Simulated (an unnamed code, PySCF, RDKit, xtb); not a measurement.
# CH2BrClSi: from the formula to a structure, part 2 of 2

Task: start from the formula CH2BrClSi, draw up candidate structures, narrow them down in stages, and characterise the one that lies lowest at 298.15 K.

xtb, the unnamed code and PySCF; isolated molecules. Earlier steps stand in the parts before.

**12. Density, orbitals and dipole (PBE0/def2-TZVPD)**

input.yaml reads:

```yaml
crystal:
  periodic: [false, false, false]
  atoms:
    - symbol: C
      position_ang: [-0.664898, -0.190267, -0.604707]
    - symbol: Br
      position_ang: [2.023259, -1.017864, -2.594694]
    - symbol: Cl
      position_ang: [-1.232341, -2.053196, -3.273322]
    - symbol: Si
      position_ang: [-0.075211, -0.987959, -1.975179]
    - symbol: H
      position_ang: [0.008712, 0.364511, 0.051630]
    - symbol: H
      position_ang: [-1.727913, -0.217777, -0.355468]
basis:
  gaussian:
    orbitals: def2-TZVPD
hamiltonian:
  xc: pbe0
output: {forces: true, orbitals: {seedname: orbitals}}
```

Command:

```bash
$ dft run input.yaml --threads 2 --pin off --max-ram 4350MiB --events-out events.jsonl --progress --plain --runs-dir runs
```

The program printed, shortened:

```text
Warning: RAYON_NUM_THREADS=2 ignored (pool sized by the plan → 2); use --threads N
Functional definition: PBE0
  name "PBE0"
[...]
1352 factors; their error is unknown
[...]
mean field -91501.59978405 eV, -3362.6217700521 hartree, gradient 3.6e-5 eV, S^2 0.000000; 0 other end points of the search recorded, 0 dependent functions left out
[...]
reference -91501.59982634 eV, -3362.6217716062 hartree; 37, 37 occupied and 164, 164 virtual orbitals, 1352 factors
Total energy: -91501.59982634 eV, -3362.6217716062 hartree
Atom 0 at    -0.664898    -0.190267    -0.604707 Å, force    -0.047319     0.036501     0.067946 eV/Å
Atom 1 at     2.023259    -1.017864    -2.594694 Å, force    -0.139272    -0.001901     0.035196 eV/Å
Atom 2 at    -1.232341    -2.053196    -3.273322 Å, force     0.197556     0.184189     0.225340 eV/Å
Atom 3 at    -0.075211    -0.987959    -1.975179 Å, force    -0.127171    -0.063104    -0.061044 eV/Å
Atom 4 at     0.008712     0.364511     0.051630 Å, force    -0.213419    -0.171282    -0.200807 eV/Å
Atom 5 at    -1.727913    -0.217777    -0.355468 Å, force     0.329624     0.015597    -0.066631 eV/Å
Dipole moment:     0.049608    -0.007138    -0.024414 e Å
```

Run time: 4.5 s. Hardware: 2 threads of Intel Xeon 6975P-C (Granite Rapids), shared host; peak memory 0.63 GiB.

**13. Frequencies after a tight-binding relaxation (GFN2-xTB)**

start.xyz reads:

```xyz
6
c066a
C     -0.664898    -0.190267    -0.604707
Br     2.023259    -1.017864    -2.594694
Cl    -1.232341    -2.053196    -3.273322
Si    -0.075211    -0.987959    -1.975179
H      0.008712     0.364511     0.051630
H     -1.727913    -0.217777    -0.355468
```

Command:

```bash
$ xtb start.xyz --gfn 2 --ohess tight
```

The program printed, shortened:

```text
* xtb version 6.7.1
[...]
          :  # basis functions                  36          :
[...]
          :  # electrons                        24          :
[...]
          :  Hamiltonian                  GFN2-xTB          :
[...]
          :  net charge                          0          :
          :  unpaired electrons                  0          :
[...]
   *** convergence criteria satisfied after 18 iterations ***
[...]
   *** GEOMETRY OPTIMIZATION CONVERGED AFTER 9 ITERATIONS ***
[...]
   *** convergence criteria satisfied after 3 iterations ***
[...]
         ::                     SUMMARY                     ::
         :::::::::::::::::::::::::::::::::::::::::::::::::::::
         :: total energy             -13.542256695811 Eh    ::
         :: gradient norm              0.000389220610 Eh/a0 ::
         :: HOMO-LUMO gap              3.304213236733 eV    ::
         ::.................................................::
         :: SCC energy               -13.630222054269 Eh    ::
         :: -> isotropic ES            0.022091077356 Eh    ::
         :: -> anisotropic ES         -0.005212114562 Eh    ::
         :: -> anisotropic XC         -0.021075848831 Eh    ::
         :: -> dispersion             -0.004956020058 Eh    ::
         :: repulsion energy           0.087965358458 Eh    ::
         :: add. restraining           0.000000000000 Eh    ::
         :: total charge              -0.000000000000 e     ::
         :::::::::::::::::::::::::::::::::::::::::::::::::::::
[...]
        12        2.0000           -0.3609170              -9.8211 (HOMO)
        13                         -0.2394891              -6.5168 (LUMO)
[...]
     #   Z          covCN         q      C6AA      α(0)
     1   6 C        2.739    -0.243    34.540     9.622
     2  35 Br       0.843    -0.186   189.972    22.222
     3  17 Cl       0.819    -0.196   105.241    15.694
     4  14 Si       2.519     0.471   176.790    29.142
     5   1 H        0.926     0.085     1.931     2.173
     6   1 H        0.926     0.069     2.092     2.262
[...]
          | TOTAL ENERGY              -13.542256695817 Eh   |
          | TOTAL ENTHALPY            -13.508642789178 Eh   |
          | TOTAL FREE ENERGY         -13.547432087968 Eh   |
          | GRADIENT NORM               0.000388972909 Eh/α |
[...]
```

**14. Electronic excitations (TD-CAM-B3LYP/def2-SVPD)**

An in-house driver calls PySCF's response routines at TD-CAM-B3LYP/def2-SVPD; it has no typed input.

The program printed:

```text
coarse grid: 30184 points
cycle   1  E = -3362.6769728569  dE = -6.428e-01  |g| = 4.814e-01  |ddm| = 3.261e+00
cycle   2  E = -3362.6399317812  dE =  3.704e-02  |g| = 6.001e-01  |ddm| = 1.350e+00
cycle   3  E = -3362.7456456676  dE = -1.057e-01  |g| = 5.268e-02  |ddm| = 7.948e-01
cycle   4  E = -3362.7464248806  dE = -7.792e-04  |g| = 2.613e-02  |ddm| = 9.279e-02
cycle   5  E = -3362.7466299661  dE = -2.051e-04  |g| = 6.046e-03  |ddm| = 3.611e-02
cycle   6  E = -3362.7466425156  dE = -1.255e-05  |g| = 1.978e-03  |ddm| = 1.245e-02
cycle   7  E = -3362.7466443056  dE = -1.790e-06  |g| = 5.929e-04  |ddm| = 5.421e-03
final grid: 58704 points
cycle   8  E = -3362.7465963493  dE = -1.181e-07  |g| = 5.128e-04  |ddm| = 2.058e-03
cycle   9  E = -3362.7465963623  dE = -1.296e-08  |g| = 5.398e-04  |ddm| = 1.247e-03
cycle  10  E = -3362.7465964188  dE = -5.654e-08  |g| = 5.448e-05  |ddm| = 6.350e-04
cycle  11  E = -3362.7465964203  dE = -1.495e-09  |g| = 4.643e-05  |ddm| = 1.257e-04
cycle  12  E = -3362.7465964213  dE = -9.331e-10  |g| = 6.803e-06  |ddm| = 1.324e-04
converged SCF energy = -3362.7465964213

Static polarisability (au): isotropic 75.650, principal 56.400 79.880 90.670

Singlet excitations
state   eV       nm        f      main configurations
  1   4.1723    297.2   0.01159   H->L 0.96
  2   5.2804    234.8   0.22513   H->L+1 0.94
  3   5.9306    209.1   0.00415   H->L+2 0.58, H->L+6 0.17, H->L+9 0.09
  4   6.2938    197.0   0.03500   H->L+3 0.64, H->L+4 0.17, H->L+2 0.13
  5   6.5073    190.5   0.03213   H-1->L 0.93
  6   6.7776    182.9   0.00826   H-2->L 0.92
  7   7.0106    176.9   0.00011   H-1->L+1 0.98
  8   7.2325    171.4   0.01001   H->L+4 0.39, H->L+7 0.22, H->L+8 0.20

Triplet excitations (Tamm-Dancoff, eV): 3.1216 3.5391 5.6140
```

The roots found:

```csv
excited state,energy (eV),strength
1,4.172,0.0116
2,5.280,0.2251
3,5.931,0.0042
4,6.294,0.0350
5,6.507,0.0321
6,6.778,0.0083
7,7.011,0.0001
8,7.232,0.0100
```

**15. NMR shieldings (GIAO PBE0/pcSseg-1)**

An in-house driver calls PySCF's response routines at GIAO PBE0/pcSseg-1; it has no typed input.

The program printed:

```text
coarse grid: 30184 points
cycle   1  E = -3362.1803512865  dE = -7.637e-01  |g| = 8.523e-01  |ddm| = 2.534e+00
cycle   2  E = -3361.9810687696  dE =  1.993e-01  |g| = 9.880e-01  |ddm| = 1.424e+00
cycle   3  E = -3362.2296819690  dE = -2.486e-01  |g| = 3.484e-01  |ddm| = 1.302e+00
cycle   4  E = -3362.2668865427  dE = -3.720e-02  |g| = 5.670e-02  |ddm| = 3.454e-01
cycle   5  E = -3362.2673996743  dE = -5.131e-04  |g| = 2.126e-02  |ddm| = 7.142e-02
cycle   6  E = -3362.2675220478  dE = -1.224e-04  |g| = 5.065e-03  |ddm| = 2.754e-02
cycle   7  E = -3362.2675271970  dE = -5.149e-06  |g| = 1.507e-03  |ddm| = 6.012e-03
final grid: 58704 points
cycle   8  E = -3362.2675185016  dE =  4.740e-07  |g| = 2.130e-03  |ddm| = 3.928e-03
cycle   9  E = -3362.2675167922  dE =  1.709e-06  |g| = 3.287e-03  |ddm| = 5.191e-03
cycle  10  E = -3362.2675194750  dE = -2.683e-06  |g| = 5.040e-04  |ddm| = 3.256e-03
cycle  11  E = -3362.2675195403  dE = -6.527e-08  |g| = 3.154e-05  |ddm| = 4.987e-04
cycle  12  E = -3362.2675195405  dE = -2.601e-10  |g| = 1.097e-05  |ddm| = 4.196e-05
converged SCF energy = -3362.2675195405

GIAO shielding tensors (ppm)
atom      isotropic    diamagn.    paramagn.     s11        s22        s33       span
  0 C      107.710     258.029    -150.319      9.362    152.087    161.680    152.318
  1 Br    2437.967    3124.372    -686.405   2100.766   2382.915   2830.219    729.453
  2 Cl     835.589    1146.204    -310.615    703.214    815.249    988.303    285.089
  3 Si     250.490     879.258    -628.768    102.469    230.629    418.373    315.904
  4 H       27.199      31.475      -4.276     24.270     24.705     32.623      8.353
  5 H       27.267      29.520      -2.253     23.776     24.789     33.235      9.459
```

Isotropic shieldings (absolute, not shifts; non-relativistic, which misses 10 ppm and more beside bromine and heavier atoms):

| atoms | shielding (ppm) |
| --- | --- |
| C1 | 107.7 |
| Br2 | 2438.0 |
| Cl3 | 835.6 |
| Si4 | 250.5 |
| H5 | 27.20 |
| H6 | 27.27 |

**16. The cation at the same geometry (PBE0/def2-TZVPD)**

input.yaml, as its differences from that of step 12:

```diff
@@ -18,4 +18,7 @@
     orbitals: def2-TZVPD
+total_charge: 1
+magnetization:
+  spin_polarized: true
+  initial_magnetization: 1
 hamiltonian:
   xc: pbe0
-output: {forces: true, orbitals: {seedname: orbitals}}
```

Command:

```bash
$ dft run input.yaml --threads 2 --pin off --max-ram 4350MiB --events-out events.jsonl --progress --plain --runs-dir runs
```

The program printed:

```text
Warning: RAYON_NUM_THREADS=2 ignored (pool sized by the plan → 2); use --threads N
Functional definition: PBE0
  name "PBE0"
  parameter a = 0.25
  parameter kappa = 0.804
  parameter beta = 0.06672455060314922
  exchange = (1 - a)*pbe_x(kappa = kappa, mu = beta*pi^2/3) + a*exact_x
  correlation = pbe_c(beta = beta)
1352 factors; their error is unknown
mean field evaluation 1: about -91475.0747 eV, gradient 5.3e1 eV
mean field evaluation 2: about -91402.2191 eV, gradient 9.8e1 eV
mean field evaluation 4: about -91492.2697 eV, gradient 8.7e0 eV
mean field evaluation 8: about -91492.7174 eV, gradient 2.5e-1 eV
mean field evaluation 16: about -91493.0586 eV, gradient 3.6e-4 eV
mean field -91493.05856348 eV, -3362.3078859854 hartree, gradient 2.2e-5 eV, S^2 0.753997; 0 other end points of the search recorded, 0 dependent functions left out
reference -91493.05859980 eV, -3362.3078873203 hartree; 37, 36 occupied and 164, 165 virtual orbitals, 1352 factors
Total energy: -91493.05859980 eV, -3362.3078873203 hartree
```

Run time: 5.4 s. Hardware: 2 threads of Intel Xeon 6975P-C (Granite Rapids), shared host; peak memory 0.82 GiB.

Difference from the parent: 8.54 eV.

**17. The anion at the same geometry (PBE0/def2-TZVPD)**

input.yaml, as its differences from that of step 16:

```diff
@@ -18,3 +18,2 @@
     orbitals: def2-TZVPD
-total_charge: 1
 magnetization:
@@ -22,3 +21,6 @@
   initial_magnetization: 1
+total_charge: -1
 hamiltonian:
-  xc: pbe0
+  xc: {name: PBE0}
+scf:
+  lower_state_search: off
```

Command:

```bash
$ dft run input.yaml --threads 2 --pin off --max-ram 4350MiB --events-out events.jsonl --progress --plain --runs-dir runs
```

The program printed, shortened:

```text
Warning: RAYON_NUM_THREADS=2 ignored (pool sized by the plan → 2); use --threads N
Functional definition: PBE0
  name "PBE0"
[...]
1352 factors; their error is unknown
[...]
mean field -91501.63938829 eV, -3362.6232254809 hartree, gradient 4.1e-6 eV, S^2 0.765476; 0 other end points of the search recorded, 0 dependent functions left out
reference -91501.63942271 eV, -3362.6232267459 hartree; 38, 37 occupied and 163, 164 virtual orbitals, 1352 factors
Total energy: -91501.63942271 eV, -3362.6232267459 hartree
Checks for a lower state left out: stability, starts, cluster_reference, orbital_swaps, neighbouring_geometries, increment
```

Run time: 4.8 s. Hardware: 2 threads of Intel Xeon 6975P-C (Granite Rapids), shared host; peak memory 0.73 GiB.

Parent less the species with the added electron: 0.04 eV.

**18. The triplet at the same geometry (PBE0/def2-TZVPD)**

input.yaml reads:

```yaml
crystal:
  periodic: [false, false, false]
  atoms:
    - {symbol: C, position_ang: [-0.664898, -0.190267, -0.604707]}
    - {symbol: Br, position_ang: [2.023259, -1.017864, -2.594694]}
    - {symbol: Cl, position_ang: [-1.232341, -2.053196, -3.273322]}
    - {symbol: Si, position_ang: [-0.075211, -0.987959, -1.975179]}
    - {symbol: H, position_ang: [0.008712, 0.364511, 0.051630]}
    - {symbol: H, position_ang: [-1.727913, -0.217777, -0.355468]}
basis:
  gaussian: {orbitals: def2-TZVPD}
magnetization: {spin_polarized: true, initial_magnetization: 2}
hamiltonian: {xc: pbe0}
```

Command:

```bash
$ dft run input.yaml --threads 2 --pin off --max-ram 4350MiB --events-out events.jsonl --progress --plain --runs-dir runs
```

The program printed:

```text
Warning: RAYON_NUM_THREADS=2 ignored (pool sized by the plan → 2); use --threads N
Functional definition: PBE0
  name "PBE0"
  parameter a = 0.25
  parameter kappa = 0.804
  parameter beta = 0.06672455060314922
  exchange = (1 - a)*pbe_x(kappa = kappa, mu = beta*pi^2/3) + a*exact_x
  correlation = pbe_c(beta = beta)
1352 factors; their error is unknown
mean field evaluation 1: about -91483.0521 eV, gradient 4.8e1 eV
mean field evaluation 2: about -91441.7050 eV, gradient 8.4e1 eV
mean field evaluation 4: about -91497.7368 eV, gradient 5.9e0 eV
mean field evaluation 8: about -91497.9715 eV, gradient 1.2e-1 eV
mean field evaluation 16: about -91498.3141 eV, gradient 2.1e-3 eV
mean field evaluation 32: about -91498.5888 eV, gradient 2.3e-4 eV
mean field -91498.58882362 eV, -3362.5111192971 hartree, gradient 1.5e-5 eV, S^2 2.010689; 2 other end points of the search recorded, 0 dependent functions left out
reference -91498.58887305 eV, -3362.5111211136 hartree; 38, 36 occupied and 163, 165 virtual orbitals, 1352 factors
Total energy: -91498.58887305 eV, -3362.5111211136 hartree
```

Wall time 13 s (2 threads of Intel Xeon 6975P-C (Granite Rapids), shared host); peak memory 0.87 GiB.

It lies 3.01 eV above the singlet.

**19. Summary of results**

This closing draws on all 2 parts.

| quantity | value |
| --- | --- |
| lowest structure found | C=[Si](Cl)Br, singlet, Cs |
| next finalist | Cl[Si]CBr, singlet, 21.6 kcal/mol higher in G |
| share at equilibrium, among the finalists | 100.0 % |
| funnel | 37 starts, 23 minima at GFN2-xTB, 8 screening runs, 3 relaxed, 3 ranked |
| harmonic wavenumbers, lowest and highest (PBE0-D3(BJ)/def2-SVP) | 156 and 3306 cm⁻¹ |
| rotational constants, same geometry | 0.1418, 0.05141, 0.03773 cm⁻¹ |
| dipole moment (PBE0/def2-TZVPD) | 0.27 D |
| HOMO energy (PBE0/def2-TZVPD) | -6.71 eV |
| LUMO energy (PBE0/def2-TZVPD) | -1.49 eV |
| HOMO–LUMO gap (PBE0/def2-TZVPD) | 5.22 eV |
| lowest excitation (TD-CAM-B3LYP/def2-SVPD) | 4.17 eV (f = 0.012) |
| strongest of the states computed, same level | 5.28 eV (f = 0.225) |
| lowest triplet excitation, same level, Tamm-Dancoff | 3.12 eV |
| vertical ionisation energy | 8.54 eV |
| vertical electron affinity | 0.04 eV |
| vertical triplet less singlet | +3.01 eV |

**Reading.** The search ends on `C=[Si](Cl)Br`. Among the finalists first place is clear (21.6 kcal/mol); structures outside the list aren't covered. GFN2-xTB, r2SCAN-D4/def2-SVP, PBE0-D3(BJ)/def2-SVP, HF/def2-TZVP and MP2/def2-TZVP already put its bonding pattern lowest among the structures in one piece; HF/STO-3G favours the singlet Cl[Si]CBr. The search is not exhaustive (a finite list of starts, one conformer a finalist), so a lower isomer can't be ruled out. Patterns outside the rules of the enumeration were met only by chance.
